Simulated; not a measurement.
# CdH: what a guessed cell relaxes into, part 2 of 4

The task: take a trial cell of CdH to zero force and stress.

DFT PBE, scalar-relativistic, plane waves, PAW.

## Step 7: A loose first relaxation (after the kick)

Input file input.yaml:

```yaml
crystal:
  lattice:
    - [3.2290885576, 0.0, 0.0]
    - [-1.3077973773, 6.2367748154, 0.0]
    - [-1.4925551186, -0.6440792443, 6.2694879041]
  atoms:
    - { symbol: Cd, position: [0.51920676, 0.8438926787, 0.678727936] }
    - { symbol: Cd, position: [0.583013449, 0.3434188984, 0.6752234862] }
    - { symbol: Cd, position: [0.3755289372, 0.7453096818, 0.1965052268] }
    - { symbol: Cd, position: [0.7004208391, 0.2736266201, 0.2445002298] }
    - { symbol: H, position: [0.744511764, 0.8604500089, 0.9797379077] }
    - { symbol: H, position: [0.83413385, 0.4029009378, 0.9758779947] }
    - { symbol: H, position: [0.0480160941, 0.9846992477, 0.6113460176] }
    - { symbol: H, position: [0.1951683067, 0.5457019266, 0.6380812013] }
basis:
  ecutwfc: 420
kpoints:
  mp_grid: { grid: [6, 4, 4] }
hamiltonian:
  xc: pbe
scf:
  occupations: { method: gaussian, width: 0.1 }
  lower_state_search: "off"
output:
  forces: true
  stress: true
  eigenvalues: true
relax:
  adjacent_minimum: "off"
  f_tol: 0.04
  max_steps: 70
  cell: { stress_tol: 0.4 }
```

Command:

```bash
$ dft run input.yaml --threads 1 --pin off --max-ram 2048MiB --backend cpu --events-out ev --progress --plain --runs-dir out
```

Output:

```text
Warning: RAYON_NUM_THREADS=1 ignored (pool sized by the plan → 1); use --threads N
Engine: dft, aarch64-unknown-linux-gnu
Pseudopotentials: kind: paw
Pseudopotential: Cd, paw, valence charge 20, recommended cutoff 420 eV (normal), Cd.paw
Pseudopotential: H, paw, valence charge 1, recommended cutoff 420 eV (normal), H.paw
Functional definition: PBE
  parameter kappa = 0.804
  parameter beta = 0.06672455060314922
  exchange = pbe_x(kappa = kappa, mu = beta*pi^2/3)
  correlation = pbe_c(beta = beta)
Crystal: 8 atoms, lattice volume = 126.262 Å³
Basis set: ecut = 420 eV, 2477 PW (Γ), exchange–correlation on 48×90×90 points (8 copies of the dense FFT grid, shifted against one another)
Bands: 51, of which v1, the nominal top of the filled ones, is band 42 counted from 1 (41 counted from 0)
Symmetry: 1 space group operations
Space group: P1 (ITA 1), of the structure as read, at distance tolerance 5.0e-5 Å
k-points: 52 of 96 (time reversal used)
Non-local potential: Cd, projectors of the file, l = 0: 3, l = 1: 2, l = 2: 2, l = 3: 1
Non-local potential: H, projectors of the file, l = 0: 2, l = 1: 1
PAW form: soft (Blöchl's): semilocal exchange-correlation on the pseudo side does not see the compensation charge
PAW one-centre angular grid: Cd, 590 points (default); XC on 64 Gauss nodes
PAW one-centre angular grid: H, 110 points (default); XC on 64 Gauss nodes
Initial density: superposition of atomic densities (neutral atoms: chi_scale 0, normalization atom), corrected by the library's trained network
Initial wavefunctions: pseudopotential atomic-orbital guess
Functional: x = pbe(κ = 0.804, μ = 0.2195149727645171), c = pbe(β = 0.06672455060314922)
SCF iter   1: F=—  HF=-33078.229587 eV  |F-HF|=—  |Δ(HF+E_count)|=         —  Δρ=2.67e-3  dr2=2.01e-2  ethr=1.77e-3  ⟨swp⟩=7.0  Hψ=9564  notcnv=0  defer=35
preconditioner: auto → LDOS  [metal: Δε(μ)=0.008 eV  Ē_g=11.738 eV  σ=0.100 eV  W_gap=0.04  n_scr=40 (ndim 8)  ℏωp=23.8 eV  f_vac=0.037  D(μ)=1.85/eV (n_scr^D=8)  β→1.0]
SCF iter   2: F=—  HF=-33078.227797 eV  |F-HF|=—  |Δ(HF+E_count)|=   1.79e-3  Δρ=1.60e-3  dr2=3.57e-3  ethr=2.39e-5  ⟨swp⟩=2.0  Hψ=4424  notcnv=0  defer=44
SCF iter   3: F=—  HF=-33078.227564 eV  |F-HF|=—  |Δ(HF+E_count)|=   2.33e-4  Δρ=1.21e-3  dr2=2.13e-3  ethr=4.25e-6  ⟨swp⟩=2.0  Hψ=4680  notcnv=0  defer=44
SCF iter   4: F=—  HF=-33078.226925 eV  |F-HF|=—  |Δ(HF+E_count)|=   6.38e-4  Δρ=1.48e-4  dr2=4.30e-5  ethr=2.53e-6  ⟨swp⟩=2.8  Hψ=4104  notcnv=0  defer=44
SCF iter   5: F=—  HF=-33078.226915 eV  |F-HF|=—  |Δ(HF+E_count)|=   1.03e-5  Δρ=8.62e-5  dr2=7.47e-6  ethr=5.12e-8  ⟨swp⟩=2.1  Hψ=4408  notcnv=0  defer=44
SCF iter   6: F=—  HF=-33078.226913 eV  |F-HF|=—  |Δ(HF+E_count)|=   1.85e-6  Δρ=1.89e-5  dr2=4.92e-7  ethr=8.89e-9  ⟨swp⟩=2.0  Hψ=4530  notcnv=0  defer=44
SCF iter   7: F=-33078.226913 eV  HF=-33078.226913 eV  |F-HF|=1.82e-8  |Δ(HF+E_count)|=   9.08e-8  Δρ=7.34e-6  dr2=5.98e-8  ethr=1.19e-10  ⟨swp⟩=9.0  Hψ=11171  notcnv=0
SCF 1 converged in 7 iterations: F = -33078.226913 eV  dr2 = 5.98e-8
relax step   1: F+E_penalty+E_count = -33078.22691342 eV  Δ(F+E_penalty+E_count) = +0.000e0 eV  max|allowed force component| = 2.568e-1 eV/Å  Δτ_max = 0.0000 Å  P = +0.531 GPa  Ω = 126.262 Å³  (7 SCF iters, dr2 threshold 1.00e-7 eV, accepted)
Crystal: 8 atoms, lattice volume = 130.401 Å³
Basis set: ecut = 420 eV, 2535 PW (Γ), exchange–correlation on 48×90×90 points (8 copies of the dense FFT grid, shifted against one another)
Initial density: handed on by an earlier stage of this run
Initial wavefunctions: those handed on with the density
iter 1 solved again at ethr=9.40e-5 eV; its pass at ethr=3.10e-3 eV (dr2=7.90e-2 eV) is discarded
SCF iter   1: F=—  HF=-33078.375622 eV  |F-HF|=—  |Δ(HF+E_count)|=         —  Δρ=8.41e-3  dr2=7.91e-2  ethr=9.40e-5  ⟨swp⟩=1.6  Hψ=11938  notcnv=0
preconditioner: auto → LDOS  [metal: Δε(μ)=0.041 eV  Ē_g=11.702 eV  σ=0.100 eV  W_gap=0.22  n_scr=40 (ndim 8)  ℏωp=23.4 eV  f_vac=0.043  D(μ)=2.20/eV (n_scr^D=8)  β→1.0]
SCF iter   2: F=—  HF=-33078.362251 eV  |F-HF|=—  |Δ(HF+E_count)|=   1.34e-2  Δρ=3.72e-3  dr2=2.01e-2  ethr=9.40e-5  ⟨swp⟩=2.0  Hψ=4472  notcnv=0
SCF iter   3: F=—  HF=-33078.357345 eV  |F-HF|=—  |Δ(HF+E_count)|=   4.91e-3  Δρ=1.52e-3  dr2=3.36e-3  ethr=2.40e-5  ⟨swp⟩=2.0  Hψ=4749  notcnv=0
SCF iter   4: F=—  HF=-33078.356409 eV  |F-HF|=—  |Δ(HF+E_count)|=   9.36e-4  Δρ=3.94e-4  dr2=2.12e-4  ethr=4.00e-6  ⟨swp⟩=2.0  Hψ=4008  notcnv=0
SCF iter   5: F=—  HF=-33078.356361 eV  |F-HF|=—  |Δ(HF+E_count)|=   4.81e-5  Δρ=1.21e-4  dr2=1.74e-5  ethr=2.53e-7  ⟨swp⟩=2.0  Hψ=4051  notcnv=0
SCF iter   6: F=—  HF=-33078.356362 eV  |F-HF|=—  |Δ(HF+E_count)|=   1.43e-6  Δρ=3.16e-5  dr2=1.38e-6  ethr=2.07e-8  ⟨swp⟩=2.0  Hψ=4682  notcnv=0
SCF iter   7: F=-33078.356363 eV  HF=-33078.356363 eV  |F-HF|=6.44e-8  |Δ(HF+E_count)|=   9.75e-8  Δρ=9.55e-6  dr2=1.95e-7  ethr=9.52e-10  ⟨swp⟩=5.8  Hψ=9478  notcnv=0
SCF 2 converged in 7 iterations: F = -33078.356363 eV  dr2 = 1.95e-7
relax step   2: F+E_penalty+E_count = -33078.35636252 eV  Δ(F+E_penalty+E_count) = -1.294e-1 eV  max|allowed force component| = 2.458e-1 eV/Å  Δτ_max = 0.1979 Å  P = -0.218 GPa  Ω = 130.401 Å³  energy of the carried Pulay correction = -2.702e-3 eV  (7 SCF iters, dr2 threshold 8.00e-7 eV, accepted)
Crystal: 8 atoms, lattice volume = 131.948 Å³
Basis set: ecut = 420 eV, 2577 PW (Γ), exchange–correlation on 48×90×90 points (8 copies of the dense FFT grid, shifted against one another)
iter 1 solved again at ethr=7.59e-5 eV; its pass at ethr=3.10e-3 eV (dr2=6.37e-2 eV) is discarded
SCF iter   1: F=—  HF=-33078.476256 eV  |F-HF|=—  |Δ(HF+E_count)|=         —  Δρ=7.67e-3  dr2=6.34e-2  ethr=7.59e-5  ⟨swp⟩=1.5  Hψ=11985  notcnv=0
preconditioner: auto → LDOS  [metal: Δε(μ)=0.039 eV  Ē_g=11.687 eV  σ=0.100 eV  W_gap=0.22  n_scr=40 (ndim 8)  ℏωp=23.3 eV  f_vac=0.060  D(μ)=2.77/eV (n_scr^D=8)  β→1.0]
SCF iter   2: F=—  HF=-33078.464446 eV  |F-HF|=—  |Δ(HF+E_count)|=   1.18e-2  Δρ=3.21e-3  dr2=1.30e-2  ethr=7.55e-5  ⟨swp⟩=2.0  Hψ=4471  notcnv=0
SCF iter   3: F=—  HF=-33078.461861 eV  |F-HF|=—  |Δ(HF+E_count)|=   2.58e-3  Δρ=1.37e-3  dr2=3.21e-3  ethr=1.54e-5  ⟨swp⟩=2.0  Hψ=4533  notcnv=0
SCF iter   4: F=—  HF=-33078.461094 eV  |F-HF|=—  |Δ(HF+E_count)|=   7.67e-4  Δρ=4.76e-4  dr2=3.89e-4  ethr=3.82e-6  ⟨swp⟩=2.0  Hψ=3880  notcnv=0
SCF iter   5: F=—  HF=-33078.461011 eV  |F-HF|=—  |Δ(HF+E_count)|=   8.29e-5  Δρ=1.72e-4  dr2=5.35e-5  ethr=4.64e-7  ⟨swp⟩=2.0  Hψ=4003  notcnv=0
SCF iter   6: F=—  HF=-33078.460997 eV  |F-HF|=—  |Δ(HF+E_count)|=   1.37e-5  Δρ=3.24e-5  dr2=3.26e-6  ethr=6.37e-8  ⟨swp⟩=2.0  Hψ=4010  notcnv=0
SCF iter   7: F=-33078.460997 eV  HF=-33078.460997 eV  |F-HF|=4.20e-7  |Δ(HF+E_count)|=   4.04e-7  Δρ=2.23e-5  dr2=6.37e-7  ethr=9.52e-10  ⟨swp⟩=6.1  Hψ=10850  notcnv=0
SCF 3 converged in 7 iterations: F = -33078.460997 eV  dr2 = 6.37e-7
relax step   3: F+E_penalty+E_count = -33078.46099659 eV  Δ(F+E_penalty+E_count) = -1.046e-1 eV  max|allowed force component| = 1.978e-1 eV/Å  Δτ_max = 0.1943 Å  P = -0.348 GPa  Ω = 131.948 Å³  energy of the carried Pulay correction = -3.690e-3 eV  (7 SCF iters, dr2 threshold 8.00e-7 eV, accepted)
[... 12 lines left out ...]
relax step   4: F+E_penalty+E_count = -33078.55186862 eV  Δ(F+E_penalty+E_count) = -9.087e-2 eV  max|allowed force component| = 1.701e-1 eV/Å  Δτ_max = 0.1950 Å  P = -0.196 GPa  Ω = 132.636 Å³  energy of the carried Pulay correction = -4.125e-3 eV  (7 SCF iters, dr2 threshold 8.00e-7 eV, accepted)
[... 12 lines left out ...]
relax step   5: F+E_penalty+E_count = -33078.62508640 eV  Δ(F+E_penalty+E_count) = -7.322e-2 eV  max|allowed force component| = 1.339e-1 eV/Å  Δτ_max = 0.1937 Å  P = +0.051 GPa  Ω = 133.471 Å³  energy of the carried Pulay correction = -4.650e-3 eV  (7 SCF iters, dr2 threshold 8.00e-7 eV, accepted)
[... 12 lines left out ...]
relax step   6: F+E_penalty+E_count = -33078.69801384 eV  Δ(F+E_penalty+E_count) = -7.293e-2 eV  max|allowed force component| = 9.868e-2 eV/Å  Δτ_max = 0.2000 Å  P = -0.050 GPa  Ω = 133.509 Å³  energy of the carried Pulay correction = -4.675e-3 eV  (7 SCF iters, dr2 threshold 8.00e-7 eV, accepted)
[... 12 lines left out ...]
relax step   7: F+E_penalty+E_count = -33078.75312469 eV  Δ(F+E_penalty+E_count) = -5.511e-2 eV  max|allowed force component| = 1.707e-1 eV/Å  Δτ_max = 0.1944 Å  P = -0.178 GPa  Ω = 132.869 Å³  energy of the carried Pulay correction = -4.272e-3 eV  (7 SCF iters, dr2 threshold 8.00e-7 eV, accepted)
Crystal: 8 atoms, lattice volume = 132.008 Å³
Basis set: ecut = 420 eV, 2593 PW (Γ), exchange–correlation on 48×90×90 points (8 copies of the dense FFT grid, shifted against one another)
iter 1 solved again at ethr=1.30e-4 eV; its pass at ethr=3.10e-3 eV (dr2=1.09e-1 eV) is discarded
SCF iter   1: F=—  HF=-33078.838191 eV  |F-HF|=—  |Δ(HF+E_count)|=         —  Δρ=1.06e-2  dr2=1.08e-1  ethr=1.30e-4  ⟨swp⟩=1.3  Hψ=12281  notcnv=0
preconditioner: auto → LDOS  [metal: Δε(μ)=0.021 eV  Ē_g=11.841 eV  σ=0.100 eV  W_gap=0.12  n_scr=34 (ndim 8)  ℏωp=23.3 eV  f_vac=0.087  D(μ)=1.58/eV (n_scr^D=8)  β→1.0]
SCF iter   2: F=—  HF=-33078.819929 eV  |F-HF|=—  |Δ(HF+E_count)|=   1.83e-2  Δρ=4.31e-3  dr2=2.47e-2  ethr=1.28e-4  ⟨swp⟩=2.0  Hψ=4528  notcnv=0
SCF iter   3: F=—  HF=-33078.813756 eV  |F-HF|=—  |Δ(HF+E_count)|=   6.17e-3  Δρ=2.01e-3  dr2=5.00e-3  ethr=2.94e-5  ⟨swp⟩=2.0  Hψ=4964  notcnv=0
SCF iter   4: F=—  HF=-33078.812219 eV  |F-HF|=—  |Δ(HF+E_count)|=   1.54e-3  Δρ=5.03e-4  dr2=3.03e-4  ethr=5.95e-6  ⟨swp⟩=2.0  Hψ=4499  notcnv=0
SCF iter   5: F=—  HF=-33078.812127 eV  |F-HF|=—  |Δ(HF+E_count)|=   9.25e-5  Δρ=1.72e-4  dr2=3.63e-5  ethr=3.61e-7  ⟨swp⟩=2.3  Hψ=4666  notcnv=0
SCF iter   6: F=—  HF=-33078.812125 eV  |F-HF|=—  |Δ(HF+E_count)|=   1.72e-6  Δρ=5.20e-5  dr2=4.07e-6  ethr=4.32e-8  ⟨swp⟩=2.0  Hψ=4573  notcnv=0
SCF iter   7: F=-33078.812124 eV  HF=-33078.812125 eV  |F-HF|=5.79e-7  |Δ(HF+E_count)|=   3.30e-7  Δρ=2.04e-5  dr2=7.89e-7  ethr=9.52e-10  ⟨swp⟩=7.8  Hψ=11604  notcnv=0
SCF 8 converged in 7 iterations: F = -33078.812124 eV  dr2 = 7.89e-7
relax step   8: F+E_penalty+E_count = -33078.81212404 eV  Δ(F+E_penalty+E_count) = -5.900e-2 eV  max|allowed force component| = 2.133e-1 eV/Å  Δτ_max = 0.1936 Å  P = -0.496 GPa  Ω = 132.008 Å³  energy of the carried Pulay correction = -3.728e-3 eV  (7 SCF iters, dr2 threshold 8.00e-7 eV, accepted)
Step cancelled. What follows is not a result of the run: it is the report of the last solve that finished, which converged after 7 SCF iterations.
Free energy (F): -33078.812124 eV
Harris-Foulkes:  -33078.812125 eV  (|F-HF|=5.79e-7)
Internal energy: -33078.804507 eV  (E = F + TS)
E sigma→0 (E₀):  -33078.808315 eV
Entropy (-TS):   -0.007617 eV (-0.952 meV/atom)
Fermi energy:    8.427954 eV
--- Per-component energies (eV) ---
  E_band       = -2020.756302
  E_kinetic    = 2069.207216
  E_local      = -15039.757286  (includes V_loc(G=0)·N_el)
  E_nonlocal   = 134.561261
  E_hartree    = 6951.590793
  E_xc         = -741.376589
  E_vxc        = -930.936177  (∫ρ·V_xc dr)
  E_paw        = -16330.997516  (= ΣΔE_a)
  E_vpaw       = -2157.041719  (= ΣTr[D̂ρ^β])
  E_aug_tail   = -0.004663  (compensation charges beyond the density's cutoff)
  E_ewald      = -10122.027723
  E_smearing   = -0.007617  (= −TS)
  E_closure    = -0.000000  (closes the sum)
  Σ components = -33078.812124   (vs F -33078.812124, Δ=0.00e0)
--- Forces (eV/Å), atoms counted from 1 ---
  atom   1  Cd     0.04917842    -0.01420367     0.04475694
  atom   2  Cd     0.01883191    -0.04004140     0.18540502
  atom   3  Cd     0.01266916     0.09815746    -0.12532931
  atom   4  Cd    -0.02489777     0.14343491    -0.14642980
  atom   5  H      0.02635778    -0.21333903     0.12510701
  atom   6  H     -0.03912567     0.03049141    -0.04918861
  atom   7  H     -0.07819444    -0.06975048    -0.05449882
  atom   8  H      0.03514568     0.06507546     0.01998885
  max |Σ_I F_I| component: 1.89e-4 eV/Å
--- Stress (GPa, compression-positive) ---
       -0.724615       0.298646       0.014118
        0.298646      -0.235696      -0.271209
        0.014118      -0.271211      -0.832324
  P = ⅓ Tr σ = -0.5975 GPa (-5.975 kbar)
--- Band table (eV; the first three rows and the last of 52) ---
  k-point 0: bands = ["-94.2151", "-94.1455", "-94.1376", "-93.9985", "-55.2834", "-55.2727", "-55.2447", "-55.2303", "-55.2020", "-55.1916", "-55.1879", "-55.1801", "-55.1600", "-55.0948", "-55.0341", "-55.0149", "-0.9338", "-0.7185", "-0.6987", "-0.5595", "-0.4258", "-0.3750", "-0.2988", "-0.2001", "-0.1047", "-0.0584", "0.0054", "0.0355", "0.0656", "0.1054", "0.1788", "0.2386", "0.3111", "0.3320", "0.4545", "0.5229", "0.6015", "3.3371", "4.3857", "4.8222", "5.3004", "6.7928", "8.7341", "9.5502", "11.5067", "13.0946", "15.2258", "16.4547", "17.0518", "17.5386", "17.9406"]
  k-point 1: bands = ["-94.2151", "-94.1455", "-94.1376", "-93.9985", "-55.2834", "-55.2727", "-55.2447", "-55.2303", "-55.2016", "-55.1915", "-55.1878", "-55.1800", "-55.1606", "-55.0949", "-55.0341", "-55.0149", "-0.9340", "-0.7899", "-0.6399", "-0.5221", "-0.3988", "-0.3462", "-0.2349", "-0.2022", "-0.1269", "-0.0610", "-0.0100", "0.0340", "0.0509", "0.0952", "0.1688", "0.2076", "0.3124", "0.3562", "0.4793", "0.5293", "0.7805", "3.0828", "3.7011", "4.4626", "5.8422", "6.7419", "9.1879", "10.4959", "12.1828", "13.2743", "15.0015", "15.5993", "16.1674", "16.9916", "17.3476"]
  k-point 2: bands = ["-94.2151", "-94.1455", "-94.1376", "-93.9985", "-55.2833", "-55.2727", "-55.2446", "-55.2303", "-55.2013", "-55.1915", "-55.1877", "-55.1798", "-55.1612", "-55.0949", "-55.0341", "-55.0149", "-0.9355", "-0.8108", "-0.6563", "-0.4819", "-0.3476", "-0.2803", "-0.2328", "-0.1509", "-0.1459", "-0.1006", "-0.0098", "0.0137", "0.0284", "0.0865", "0.1651", "0.2047", "0.2938", "0.3711", "0.4936", "0.5396", "1.1664", "2.1950", "3.9605", "4.2891", "5.4331", "6.8517", "10.5208", "11.4683", "12.2999", "13.6155", "14.1709", "15.0069", "15.4145", "16.5686", "16.9275"]
  k-point 51: bands = ["-94.2144", "-94.1445", "-94.1372", "-93.9979", "-55.2979", "-55.2722", "-55.2448", "-55.2435", "-55.2143", "-55.1893", "-55.1860", "-55.1726", "-55.1695", "-55.0940", "-55.0484", "-55.0141", "-0.8122", "-0.7874", "-0.5611", "-0.5433", "-0.4293", "-0.3964", "-0.2986", "-0.2327", "-0.1004", "-0.0794", "-0.0451", "0.0583", "0.1067", "0.1868", "0.2714", "0.2942", "0.3527", "0.3940", "0.4355", "0.5048", "4.3224", "4.4436", "5.6306", "6.1369", "7.3010", "8.0265", "8.9938", "9.6544", "10.8464", "11.0547", "12.2263", "12.6004", "13.5059", "14.0498", "14.9021"]
End of that report.
Error: SIGTERM received: cancelled by the caller after 8 completed ionic steps
```

It took 4.8 min on 1 thread of Arm Neoverse V1, shared host.


(Continued in part 3 of 4.)
